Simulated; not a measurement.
# Al5GaAs6: a closer look at a trial structure

This session takes a relaxed cell of Al5GaAs6 and sets out to see whether it has a gap, which orbitals make up the states near it and how charge is shared, tighten the relaxation and compute its phonons.

Method: DFT PBE, scalar-relativistic, plane waves, PAW.

1 further run of the same task is left out (set aside as unsound or not needed). Runs told in other sessions of the task aren't counted.

**1. The starting structure**

The structure is tetragonal, space group P-4m2 (No. 115). The conventional cell has a = 4.054 Å, b = 4.054 Å, c = 17.182 Å, α = 90.00°, β = 90.00°, γ = 90.00°. Around Al (site symmetry 2mm) lie 4 As at 2.48 Å. Around Al (site symmetry -4m2) lie 4 As at 2.48 Å. Ga (site symmetry -4m2) is surrounded by 4 As at 2.49 Å. Around As (site symmetry 2mm) lie 4 Al at 2.48 Å. As (site symmetry 2mm) is surrounded by 2 Al at 2.48 Å and 2 Ga at 2.49 Å.

Structure file:

```cif
data_structure
_symmetry_space_group_name_H-M 'P-4m2'
_symmetry_Int_Tables_number 115
_cell_length_a 4.0541
_cell_length_b 4.0541
_cell_length_c 17.1817
_cell_angle_alpha 90.000
_cell_angle_beta 90.000
_cell_angle_gamma 90.000
_cell_volume 282.40
loop_
_atom_site_label
_atom_site_type_symbol
_atom_site_symmetry_multiplicity
_atom_site_Wyckoff_symbol
_atom_site_fract_x
_atom_site_fract_y
_atom_site_fract_z
_atom_site_occupancy
Al1 Al 2 e 0.00000 0.00000 0.66689 1
Al2 Al 2 f 0.50000 0.50000 0.83346 1
Al3 Al 1 a 0.00000 0.00000 0.00000 1
Ga1 Ga 1 c 0.50000 0.50000 0.50000 1
As1 As 2 g 0.50000 0.00000 0.91673 1
As2 As 2 g 0.50000 0.00000 0.24983 1
As3 As 2 g 0.00000 0.50000 0.41605 1
```

It is the end of an earlier relaxation with the same method, from a generated guess; it needn't be the stable form of this composition. At a tolerance of 0.02 Å it has space group P-4m2 (No. 115); it has 23.53 Å³/atom, an uncorrected energy of -0.46 eV/atom over the elements.

**2. Bands, states and charges**

Contents of input.yaml:

```yaml
crystal:
  lattice:
    - [4.0541471, 0.0, 0.0]
    - [0.0, 4.0541471, 0.0]
    - [0.0, 0.0, 17.1817152]
  atoms:
    - { symbol: Al, position: [0.0, 0.0, 0.666894] }
    - { symbol: Al, position: [0.5, 0.5, 0.833458] }
    - { symbol: Al, position: [0.0, 0.0, 0.0] }
    - { symbol: Al, position: [0.5, 0.5, 0.166542] }
    - { symbol: Al, position: [0.0, 0.0, 0.333106] }
    - { symbol: Ga, position: [0.5, 0.5, 0.5] }
    - { symbol: As, position: [0.5, 0.0, 0.916733] }
    - { symbol: As, position: [0.0, 0.5, 0.083267] }
    - { symbol: As, position: [0.5, 0.0, 0.249829] }
    - { symbol: As, position: [0.0, 0.5, 0.416049] }
    - { symbol: As, position: [0.5, 0.0, 0.583951] }
    - { symbol: As, position: [0.0, 0.5, 0.750171] }
basis:
  ecutwfc: 420
kpoints:
  mp_grid: { grid: [8, 8, 2] }
  band_path:
    path:
      - [[0.0, 0.0, 0.0], [0.0, 0.5, 0.0], [0.5, 0.5, 0.0], [0.0, 0.0, 0.0], [0.0, 0.0, 0.5], [0.0, 0.5, 0.5], [0.5, 0.5, 0.5], [0.0, 0.0, 0.5]]
      - [[0.0, 0.5, 0.0], [0.0, 0.5, 0.5]]
      - [[0.5, 0.5, 0.0], [0.5, 0.5, 0.5]]
    npoints: 10
hamiltonian:
  xc: pbe
scf:
  occupations: { method: gaussian, width: 0.02 }
  n_extra_bands: 30
output:
  forces: true
  stress: true
  eigenvalues: true
  populations: true
  dos: { projected: true, de: 0.02, nscf_kmesh: { grid: [12, 12, 3] } }
  bader: false
```

Command:

```
$ dft run input.yaml --threads 4 --pin off --max-ram 8192MiB --backend cpu --events-out ev --progress --plain --runs-dir out
```

What it wrote:

```text
Warning: RAYON_NUM_THREADS=4 ignored (pool sized by the plan → 4); use --threads N
scf.n_extra_bands = 30 over 59 filled bands (N_el = 118.0): the run solves 89 bands
Engine: dft, x86_64-unknown-linux-gnu
Pseudopotentials: kind: paw
Pseudopotential: Al, paw, valence charge 3, recommended cutoff 420 eV (normal), Al.paw
Pseudopotential: Ga, paw, valence charge 13, recommended cutoff 420 eV (normal), Ga.paw
Pseudopotential: As, paw, valence charge 15, recommended cutoff 420 eV (normal), As.paw
Functional definition: PBE
  parameter kappa = 0.804
  parameter beta = 0.06672455060314922
  exchange = pbe_x(kappa = kappa, mu = beta*pi^2/3)
  correlation = pbe_c(beta = beta)
Crystal: 12 atoms, lattice volume = 282.401 Å³
Basis set: ecut = 420 eV, 5561 PW (Γ), exchange–correlation on 60×60×240 points (8 copies of the dense FFT grid, shifted against one another)
Bands: 89, of which v1, the nominal top of the filled ones, is band 59 counted from 1 (58 counted from 0)
Symmetry: 8 space group operations
Space group: P-4m2 (ITA 115), of the structure as read, at distance tolerance 6.6e-5 Å
k-points: 30 of 128
Non-local potential: Al, projectors of the file, l = 0: 2, l = 1: 2, l = 2: 1
Non-local potential: Ga, projectors of the file, l = 0: 2, l = 1: 2, l = 2: 3, l = 3: 1
Non-local potential: As, projectors of the file, l = 0: 2, l = 1: 2, l = 2: 3, l = 3: 1
PAW form: soft (Blöchl's): semilocal exchange-correlation on the pseudo side does not see the compensation charge
PAW one-centre angular grid: Al, 110 points (default); XC on 64 Gauss nodes
PAW one-centre angular grid: Ga, 590 points (default); XC on 64 Gauss nodes
PAW one-centre angular grid: As, 590 points (default); XC on 64 Gauss nodes
Initial density: superposition of atomic densities (neutral atoms: chi_scale 0, normalization atom), corrected by the library's trained network
Initial wavefunctions: pseudopotential atomic-orbital guess
Functional: x = pbe(κ = 0.804, μ = 0.2195149727645171), c = pbe(β = 0.06672455060314922)
SCF iter   1: F=—  HF=-35612.926454 eV  |F-HF|=—  |Δ(HF+E_count)|=         —  Δρ=1.79e-3  dr2=1.93e-2  ethr=1.77e-3  ⟨swp⟩=6.0  Hψ=11130  notcnv=0  defer=160
preconditioner: auto → Resta (q_TF=auto, 2.359 Å⁻¹)  ε∞=2.9  [insulator: Δε(μ)=1.388 eV  Ē_g=12.165 eV  σ=0.020 eV  W_gap=1.00  n_scr=68 (ndim 8)  ℏωp=16.8 eV  f_vac=0.019  D(μ)=0.00/eV (n_scr^D=0)  ε∞_Penn≈2.9]
SCF iter   2: F=—  HF=-35612.920775 eV  |F-HF|=—  |Δ(HF+E_count)|=   5.68e-3  Δρ=8.73e-4  dr2=4.12e-3  ethr=1.63e-5  ⟨swp⟩=2.0  Hψ=3338  notcnv=0  defer=712
SCF iter   3: F=—  HF=-35612.920542 eV  |F-HF|=—  |Δ(HF+E_count)|=   2.33e-4  Δρ=3.78e-4  dr2=1.43e-3  ethr=3.49e-6  ⟨swp⟩=2.0  Hψ=3015  notcnv=0  defer=712
SCF iter   4: F=—  HF=-35612.920350 eV  |F-HF|=—  |Δ(HF+E_count)|=   1.92e-4  Δρ=1.56e-4  dr2=1.07e-4  ethr=1.22e-6  ⟨swp⟩=2.0  Hψ=2826  notcnv=0  defer=712
SCF iter   5: F=—  HF=-35612.920422 eV  |F-HF|=—  |Δ(HF+E_count)|=   7.23e-5  Δρ=5.86e-5  dr2=1.39e-5  ethr=9.03e-8  ⟨swp⟩=2.0  Hψ=2828  notcnv=0  defer=712
SCF iter   6: F=—  HF=-35612.920628 eV  |F-HF|=—  |Δ(HF+E_count)|=   2.06e-4  Δρ=2.41e-5  dr2=3.35e-6  ethr=1.18e-8  ⟨swp⟩=2.0  Hψ=3851  notcnv=0  defer=712
SCF iter   7: F=—  HF=-35612.920631 eV  |F-HF|=—  |Δ(HF+E_count)|=   2.82e-6  Δρ=9.35e-6  dr2=2.90e-7  ethr=2.84e-9  ⟨swp⟩=2.0  Hψ=2828  notcnv=0  defer=712
SCF iter   8: F=-35612.920631 eV  HF=-35612.920631 eV  |F-HF|=5.98e-8  |Δ(HF+E_count)|=   4.02e-7  Δρ=3.44e-6  dr2=3.18e-8  ethr=8.47e-11  ⟨swp⟩=12.1  Hψ=15162  notcnv=0
SCF 1 converged in 8 iterations: F = -35612.920631 eV  dr2 = 3.18e-8
NSCF: frozen V_eff on 93 k-points
NSCF: frozen V_eff on 56 k-points
SCF converged after 8 iterations
Free energy (F): -35612.920631 eV
Harris-Foulkes:  -35612.920631 eV  (|F-HF|=5.98e-8)
Internal energy: -35612.920631 eV  (E = F + TS)
E sigma→0 (E₀):  -35612.920631 eV
Fermi energy:    6.950603 eV
--- Per-component energies (eV) ---
  E_band       = -1699.950376
  E_kinetic    = 847.030178
  E_local      = -15986.098327  (includes V_loc(G=0)·N_el)
  E_nonlocal   = -3545.748360
  E_hartree    = 8351.553875
  E_xc         = -740.938502
  E_vxc        = -675.694745  (∫ρ·V_xc dr)
  E_paw        = -15339.903133  (= ΣΔE_a)
  E_vpaw       = 957.454237  (= ΣTr[D̂ρ^β])
  E_aug_tail   = -0.000078  (compensation charges beyond the density's cutoff)
  E_ewald      = -9198.816285
  E_smearing   = -0.000000  (= −TS)
  E_closure    = 0.000000  (closes the sum)
  Σ components = -35612.920631   (vs F -35612.920631, Δ=0.00e0)
--- Forces (eV/Å), atoms counted from 1 ---
  atom   1  Al    -0.00000000     0.00000000     0.00135257
  atom   2  Al    -0.00000000     0.00000000    -0.00024912
  atom   3  Al    -0.00000000     0.00000000     0.00000000
  atom   4  Al    -0.00000000     0.00000000     0.00024912
  atom   5  Al     0.00000000     0.00000000    -0.00135257
  atom   6  Ga    -0.00000000     0.00000000     0.00000000
  atom   7  As    -0.00000000     0.00000000    -0.00004606
  atom   8  As    -0.00000000     0.00000000     0.00004606
  atom   9  As     0.00000000     0.00000000     0.00021464
  atom  10  As    -0.00000000     0.00000000     0.00004994
  atom  11  As     0.00000000     0.00000000    -0.00004994
  atom  12  As     0.00000000     0.00000000    -0.00021464
  max |Σ_I F_I| component: 5.14e-25 eV/Å
--- Stress (GPa, compression-positive) ---
       -0.004713       0.000000      -0.000000
        0.000000      -0.004713       0.000000
       -0.000000       0.000000       0.007002
  P = ⅓ Tr σ = -0.0008 GPa (-0.008 kbar)
--- Band table (eV; the first three rows and the last of 30) ---
  k-point 0: bands = ["-28.3404", "-28.3404", "-28.3399", "-28.3397", "-28.3192", "-28.3188", "-28.3153", "-28.3153", "-28.3089", "-28.3089", "-28.2071", "-28.2067", "-28.2063", "-28.2063", "-28.2057", "-28.2057", "-28.2056", "-28.2056", "-28.2049", "-28.2049", "-28.2047", "-28.2047", "-28.1976", "-28.1974", "-28.1970", "-28.1968", "-28.1968", "-28.1966", "-28.1956", "-28.1956", "-8.1804", "-8.1116", "-8.1116", "-8.0748", "-8.0590", "-5.5625", "-5.2317", "-5.1480", "-4.3193", "-4.2522", "-3.6192", "0.6869", "1.7314", "1.9969", "4.0087", "4.0795", "4.0795", "4.2474", "4.4402", "4.4402", "4.4765", "4.4765", "5.4151", "5.4151", "5.5014", "5.5014", "6.2387", "6.2519", "6.2519", "7.6491", "7.7420", "8.1640", "8.3043", "8.4520", "9.1091", "9.1747", "9.3692", "9.4487", "9.7831", "9.8680", "10.3960", "10.3960", "10.3966", "11.6424", "11.6424", "11.7655", "11.7655", "13.2164", "13.2466", "14.1133", "14.1133", "14.2975", "14.2975", "14.5963", "14.9018", "15.0010", "15.2015", "15.3961", "15.5871"]
  k-point 1: bands = ["-28.3404", "-28.3404", "-28.3399", "-28.3397", "-28.3192", "-28.3188", "-28.3153", "-28.3153", "-28.3089", "-28.3089", "-28.2071", "-28.2067", "-28.2063", "-28.2063", "-28.2057", "-28.2057", "-28.2056", "-28.2056", "-28.2049", "-28.2049", "-28.2047", "-28.2047", "-28.1976", "-28.1974", "-28.1970", "-28.1968", "-28.1968", "-28.1966", "-28.1956", "-28.1956", "-8.1804", "-8.1116", "-8.1116", "-8.0748", "-8.0590", "-5.5159", "-5.4086", "-4.8201", "-4.7440", "-3.8541", "-3.7939", "0.8699", "1.1960", "2.8007", "3.0560", "4.1653", "4.1653", "4.1864", "4.1864", "4.8755", "4.8755", "4.9322", "4.9322", "5.2780", "5.4853", "5.9290", "5.9290", "6.0693", "6.0693", "7.7684", "7.9494", "8.2480", "8.6359", "8.7316", "8.7419", "8.7928", "8.8689", "9.8412", "9.8666", "10.0817", "10.0841", "10.7409", "10.7409", "10.8100", "10.8100", "12.8169", "12.8169", "12.9786", "12.9786", "13.3875", "13.5538", "14.2900", "14.5291", "15.1441", "15.2259", "15.3728", "15.4132", "15.4132", "15.4910"]
  k-point 2: bands = ["-28.3405", "-28.3404", "-28.3398", "-28.3396", "-28.3192", "-28.3189", "-28.3154", "-28.3153", "-28.3089", "-28.3088", "-28.2069", "-28.2066", "-28.2063", "-28.2062", "-28.2057", "-28.2056", "-28.2056", "-28.2056", "-28.2050", "-28.2050", "-28.2048", "-28.2047", "-28.1976", "-28.1973", "-28.1970", "-28.1968", "-28.1968", "-28.1967", "-28.1957", "-28.1957", "-8.1775", "-8.1168", "-8.1114", "-8.0735", "-8.0602", "-5.4607", "-5.1401", "-5.0598", "-4.2665", "-4.2003", "-3.6141", "0.7395", "1.6105", "1.8590", "3.4500", "3.5724", "3.6161", "4.1301", "4.1722", "4.1730", "4.5217", "4.5571", "5.1562", "5.4488", "5.5313", "5.5541", "5.5936", "5.9517", "6.2153", "8.0503", "8.3572", "8.5993", "8.7024", "9.1201", "9.2661", "9.4193", "9.7504", "9.7630", "10.1011", "10.1802", "10.3969", "10.4950", "10.8561", "11.5196", "11.6306", "11.7170", "11.7923", "12.9475", "13.0921", "13.5746", "13.6713", "13.6825", "13.7174", "14.5347", "15.0842", "15.2208", "15.2798", "15.4610", "15.5294"]
  k-point 29: bands = ["-28.3414", "-28.3401", "-28.3384", "-28.3384", "-28.3195", "-28.3195", "-28.3161", "-28.3152", "-28.3078", "-28.3078", "-28.2069", "-28.2069", "-28.2062", "-28.2058", "-28.2052", "-28.2051", "-28.2050", "-28.2050", "-28.2049", "-28.2049", "-28.2039", "-28.2039", "-28.1975", "-28.1975", "-28.1968", "-28.1968", "-28.1961", "-28.1961", "-28.1961", "-28.1961", "-8.1603", "-8.1603", "-8.0899", "-8.0773", "-8.0619", "-3.6452", "-3.6452", "-3.6324", "-3.6324", "-3.5438", "-3.5438", "0.0757", "0.9335", "0.9340", "0.9677", "1.1077", "1.1852", "3.1374", "3.1850", "3.4767", "3.4767", "3.8131", "3.8312", "3.8376", "3.8617", "3.9017", "3.9017", "3.9086", "3.9086", "8.1624", "8.1624", "8.3212", "8.3212", "8.6066", "8.9757", "8.9824", "9.2046", "10.6310", "10.6310", "11.4447", "11.6494", "11.7862", "11.7862", "12.1820", "12.3772", "15.0694", "15.0694", "15.2407", "15.2407", "15.6035", "15.6256", "15.7388", "15.8140", "16.4930", "16.5099", "16.5219", "16.5836", "16.5978", "17.3886"]
--- Löwdin populations: 12 sites ---
  site symbol       q [e]
     0     Al      2.6160
     1     Al      2.6090
     2     Al      2.6088
     3     Al      2.6090
     4     Al      2.6160
     5     Ga     12.9266
     6     As     15.3401
     7     As     15.3401
     8     As     15.3406
     9     As     15.1790
    10     As     15.1790
    11     As     15.3406
  spilling = 0.002501 (of n_electrons = 118.000000)
```

Run time: 84 s. Hardware: 4 threads of Intel Xeon Platinum 8259CL at 2.50GHz (Skylake/Cascade Lake), shared host; peak memory 1.9 GiB.

Per atom:

| atom | Löwdin electrons |
| --- | --- |
| Al1 | 2.62 |
| Al2 | 2.61 |
| Al3 | 2.61 |
| Al4 | 2.61 |
| Al5 | 2.62 |
| Ga6 | 12.93 |
| As7 | 15.34 |
| As8 | 15.34 |
| As9 | 15.34 |
| As10 | 15.18 |
| As11 | 15.18 |
| As12 | 15.34 |

The Löwdin counts miss 0.30 of the 118 electrons, which the atomic orbitals do not span, so they are no charges.

bands.tsv at the labelled points (eV, zero at the valence-band top; the bands nearest the gap):

```
point  band 56  band 57  band 58  band 59  band 60  band 61  band 62  band 63
    Γ    -0.75    -0.01     0.00     0.00     1.40     1.49     1.91     2.05
    X    -0.91    -0.90    -0.87    -0.76     1.94     2.42     2.43     2.50
    M    -2.17    -2.16    -2.16    -2.16     1.50     1.50     1.99     2.34
    Γ    -0.75    -0.01     0.00     0.00     1.40     1.49     1.91     2.05
    Z    -0.32    -0.32    -0.18    -0.18     1.52     1.70     2.00     2.38
    R    -0.87    -0.86    -0.83    -0.76     1.59     1.98     2.89     3.09
    A    -2.35    -2.35    -2.34    -2.34     1.91     1.91     2.07     2.07
    Z    -0.32    -0.32    -0.18    -0.18     1.52     1.70     2.00     2.38
    X    -0.91    -0.90    -0.87    -0.76     1.94     2.42     2.43     2.50
    R    -0.87    -0.86    -0.83    -0.76     1.59     1.98     2.89     3.09
    M    -2.17    -2.16    -2.16    -2.16     1.50     1.50     1.99     2.34
    A    -2.35    -2.35    -2.34    -2.34     1.91     1.91     2.07     2.07
```

Highest filled and lowest empty level along the path:

```
distance (1/Å)  highest filled (eV)  lowest empty (eV)
          0.00                 0.00               1.40
          0.31                -0.11               2.01
          0.62                -0.54               1.79
          0.93                -1.04               2.29
          1.24                -1.75               2.33
          1.55                -2.16               1.50
          1.99                -1.32               2.13
          2.43                -0.33               2.17
          2.68                -0.01               1.43
          2.76                -0.09               1.49
          2.83                -0.18               1.52
          3.14                -0.23               2.06
          3.45                -0.55               1.82
          3.76                -0.94               2.13
          4.07                -1.81               2.03
          4.38                -2.34               1.91
          4.82                -1.19               2.59
          5.26                -0.10               2.19
          5.49                -0.76               1.92
          5.57                -0.76               1.73
          5.64                -0.76               1.60
          5.69                -2.17               1.52
          5.77                -2.24               1.68
          5.84                -2.34               1.91
```

States per cell in windows of 1 eV, from dos.tsv and pdos.tsv (zero at the valence-band top):

```
from  to  total  Al 3s  Al 3p  Ga 4p  As 4s  As 4p
  -6  -5   5.30   1.39   0.35   0.08   0.14   2.68
  -5  -4   4.38   1.26   0.33   0.05   0.30   2.34
  -4  -3   3.54   0.31   0.76   0.15   0.18   2.08
  -3  -2   8.17   0.34   2.06   0.42   0.16   5.08
  -2  -1  10.10   0.19   2.23   0.48   0.09   6.99
  -1   0   4.40   0.04   0.65   0.19   0.02   3.43
   0   1   0.00   0.00   0.00   0.00   0.00   0.00
   1   2   0.67   0.05   0.28   0.04   0.11   0.07
   2   3   6.86   1.13   2.15   0.35   0.83   1.26
   3   4   7.10   1.38   2.03   0.39   0.62   1.56
   4   5   9.42   0.75   3.98   0.79   0.38   1.80
   5   6   8.97   0.48   3.43   0.70   0.25   1.80
   6   7   6.66   0.42   2.23   0.45   0.22   1.36
```

Below -6 eV lie 82 or so more states.

**3. Tight relaxation for the response runs, on the response runs' mesh and smearing**

Changes to input.yaml since step 2:

```diff
@@ -22,8 +22,2 @@
   mp_grid: { grid: [8, 8, 2] }
-  band_path:
-    path:
-      - [[0.0, 0.0, 0.0], [0.0, 0.5, 0.0], [0.5, 0.5, 0.0], [0.0, 0.0, 0.0], [0.0, 0.0, 0.5], [0.0, 0.5, 0.5], [0.5, 0.5, 0.5], [0.0, 0.0, 0.5]]
-      - [[0.0, 0.5, 0.0], [0.0, 0.5, 0.5]]
-      - [[0.5, 0.5, 0.0], [0.5, 0.5, 0.5]]
-    npoints: 10
 hamiltonian:
@@ -31,4 +25,3 @@
 scf:
-  occupations: { method: gaussian, width: 0.02 }
-  n_extra_bands: 30
+  occupations: { method: fixed }
 output:
@@ -37,4 +30,6 @@
   eigenvalues: true
-  populations: true
-  dos: { projected: true, de: 0.02, nscf_kmesh: { grid: [12, 12, 3] } }
-  bader: false
+relax:
+  adjacent_minimum: "off"
+  f_tol: 0.001
+  max_steps: 60
+  cell: { stress_tol: 0.01 }
```

Command:

```
$ dft run input.yaml --threads 4 --pin off --max-ram 8192MiB --backend cpu --events-out ev --progress --plain --runs-dir out
```

What it wrote, shortened:

```text
Warning: RAYON_NUM_THREADS=4 ignored (pool sized by the plan → 4); use --threads N
[...]
[... 5 set-up lines as earlier in the session ...]
[...]
Crystal: 12 atoms, lattice volume = 282.401 Å³
Basis set: ecut = 420 eV, 5561 PW (Γ), exchange–correlation on 60×60×240 points (8 copies of the dense FFT grid, shifted against one another)
Bands: 71, of which v1, the nominal top of the filled ones, is band 59 counted from 1 (58 counted from 0)
[... 2 set-up lines as earlier in the session ...]
k-points: 30 of 128
[...]
  cell:  # Å, volume = 282.3976 Å³
    - [4.053758841646036, 0.0, 1.859537070070265e-36]
    - [0.0, 4.053758841646036, 0.0]
    - [7.880828088795726e-36, 0.0, 17.184825350886566]
  atoms:
    - { symbol: Al, position: [-3.24742452714891e-37, 0.0, 0.6669089007395799] }
    - { symbol: Al, position: [0.5, 0.5, 0.8334609665462716] }
    - { symbol: Al, position: [7.886602423075923e-37, 0.0, -3.141819817790545e-89] }
    - { symbol: Al, position: [0.5, 0.5, 0.1665390334537284] }
    - { symbol: Al, position: [4.639177895927013e-38, 0.0, 0.33309109926042024] }
    - { symbol: Ga, position: [0.5, 0.5, 0.5] }
    - { symbol: As, position: [0.5, 0.0, 0.9167342127339285] }
    - { symbol: As, position: [2.3195889479635073e-37, 0.5, 0.08326578726607158] }
    - { symbol: As, position: [0.5, 0.0, 0.24982135077114656] }
    - { symbol: As, position: [-6.95876684389052e-37, 0.5, 0.4160418720836267] }
    - { symbol: As, position: [0.5, 0.0, 0.5839581279163731] }
    - { symbol: As, position: [-2.3195889479635073e-37, 0.5, 0.7501786492288535] }
```

It took 50 s on 4 threads of Intel Xeon Platinum 8259CL at 2.50GHz (Skylake/Cascade Lake), shared host; peak memory 1 GiB.

Relaxation path:

| step | energy from step 1 (eV/cell) | largest force component (eV/Å) | pressure (GPa) | volume (Å³) |
| --- | --- | --- | --- | --- |
| 1 | 0.0000 | 0.0013 | 0.00 | 282.40 |
| 2 | 0.0000 | 0.0004 | 0.00 | 282.40 |
| 3 | 0.0000 | 0.0004 | 0.00 | 282.40 |

Step 1 is the start. Step 3 repeats the geometry before it on a plane-wave basis chosen anew for that cell, so its energy need not be comparable with the rows above.

|  | before | after | change |
| --- | --- | --- | --- |
| a (Å) | 4.054 | 4.054 | 0.0 % |
| b (Å) | 4.054 | 4.054 | 0.0 % |
| c (Å) | 17.182 | 17.185 | 0.0 % |
| volume (Å³/atom) | 23.53 | 23.53 | 0.0 % |
| shortest distance (Å) | 2.478 | 2.478 | 0.0 % |
| space group (0.01 Å) | P-4m2 | P-4m2 | same |

Forces and stress were held to the start's 8 operations: a distortion of lower symmetry was not tested.

(Part 1 of 2 ends here.)
